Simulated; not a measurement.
# CH2BNOS: the cost of one run

All numbers below are computed with an electronic-structure code (RKS PBE/def2-SVP).

## (1) The system as given

Bond lengths: S1–B2 1.816 Å, B2–N3 1.474 Å, N3–C4 1.405 Å, B2–O5 1.429 Å, C4–O5 1.435 Å, S1–H6 1.446 Å, C4–H7 1.044 Å. Angles: S1–B2–N3 135.9°, S1–B2–O5 137.7°, N3–B2–O5 86.4°, B2–S1–H6 94.2°, B2–N3–C4 92.1°, N3–C4–O5 88.8°, N3–C4–H7 135.0°, O5–C4–H7 136.0°, B2–O5–C4 92.7°.

Coordinates:

```xyz
7

S    -2.1653    0.8384    0.0583
B    -0.5281    0.0541    0.0954
N     0.2480   -0.8198   -0.8022
C     1.3417   -0.8409    0.0797
O     0.5871   -0.0229    0.9856
H    -1.6861    2.0533   -0.5627
H     2.2638   -1.3302    0.1003
```

## (2) Relaxing end A

File input.yaml:

```yaml
crystal:
  periodic: [false, false, false]
  atoms:
    - { symbol: S, position_ang: [-2.1653, 0.8384, 0.0583] }
    - { symbol: B, position_ang: [-0.5281, 0.0541, 0.0954] }
    - { symbol: "N", position_ang: [0.248, -0.8198, -0.8022] }
    - { symbol: C, position_ang: [1.3417, -0.8409, 0.0797] }
    - { symbol: O, position_ang: [0.5871, -0.0229, 0.9856] }
    - { symbol: H, position_ang: [-1.6861, 2.0533, -0.5627] }
    - { symbol: H, position_ang: [2.2638, -1.3302, 0.1003] }
basis:
  gaussian: { orbitals: def2-SVP }
hamiltonian:
  xc: pbe
relax:
  f_tol: 0.015
  max_steps: 40
```

On the command line:

```
dft run input.yaml --threads 1 --pin off --max-ram 2048MiB --backend cpu --events-out ev --progress --plain --runs-dir out
```

What time and memory should one allow on 1 thread of an Arm CPU, shared host?

About 40 s, with a peak of 0.17 GiB.
